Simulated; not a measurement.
Debugging a single point in a Gaussian basis of CH7FSeSi2, SMILES FC[SiH2][Se][SiH3] (Python API).

`ch7fsesi2.py`
```python
'''Single point of CH7FSeSi2 in a Gaussian basis.'''

import dft as az


def main() -> None:
    geometry_ang = [
        ('F', (-2.7198, 1.0789, -0.3975)),
        ('C', (-1.5491, 0.8637, 0.3034)),
        ('Si', (-0.973, -0.8907, 0.0264)),
        ('Se', (0.9036, -1.2985, 1.2606)),
        ('Si', (2.1825, -0.0582, -0.1655)),
        ('H', (-0.7727, 1.5718, -0.0506)),
        ('H', (-1.7311, 1.0253, 1.3856)),
        ('H', (-2.0349, -1.814, 0.4522)),
        ('H', (-0.6945, -1.1035, -1.4018)),
        ('H', (3.5937, -0.1599, 0.2345)),
        ('H', (2.0283, -0.5658, -1.537)),
        ('H', (1.767, 1.3508, -0.1103)),
    ]
    molecule = az.Crystal.molecule()
    for symbol, xyz in geometry_ang:
        molecule = molecule.atom(symbol, xyz)

    calculation = molecule.calculation().basis(gaussian='def2-SVP').functional('PBE0')
    result = calculation.run(threads=1)
    summary = result.report()

    print(f'E = {summary["free_energy_ev"]:.6f} eV = {summary["free_energy_ev"] / 27.211386246:.7f} Ha')
    print('converged:', summary['converged'], ' doubts:', summary['published_state_doubts'] or 'none')

    state = summary['mean_field']['state']
    print(f'mean field: {state["energy"]["hartree"]:.7f} Ha, <S^2> = {abs(state["spin_squared"]):.4f}, stability: {state.get("stability", {}).get("kind")}')


if __name__ == '__main__':
    main()
```

```console
$ python ch7fsesi2.py
Traceback (most recent call last):
  File "ch7fsesi2.py", line 37, in <module>
    main()
    ~~~~^^
  File "ch7fsesi2.py", line 27, in main
    summary = result.report()
TypeError: 'dict' object is not callable
```

Find the fault and give the corrected script.

The fault: report is a dict, not a method. The correction:

```diff
--- before
+++ after
@@ -26,3 +26,3 @@
     result = calculation.run(threads=1)
-    summary = result.report()
+    summary = result.report
```

After the fix:

Output of `python ch7fsesi2.py`:
```text
E = -84939.423186 eV = -3121.4662281 Ha
converged: True  doubts: none
mean field: -3121.4662281 Ha, <S^2> = 0.0000, stability: minimum
```

Total energies depend on the basis set; only differences at equal settings carry meaning. The geometry is a force-field or estimated start, not a minimum of this method, and the basis set is short of its limit. The whole script took 7 s on 1 thread of Arm Neoverse V1 (shared host), peak memory 0.38 GiB.
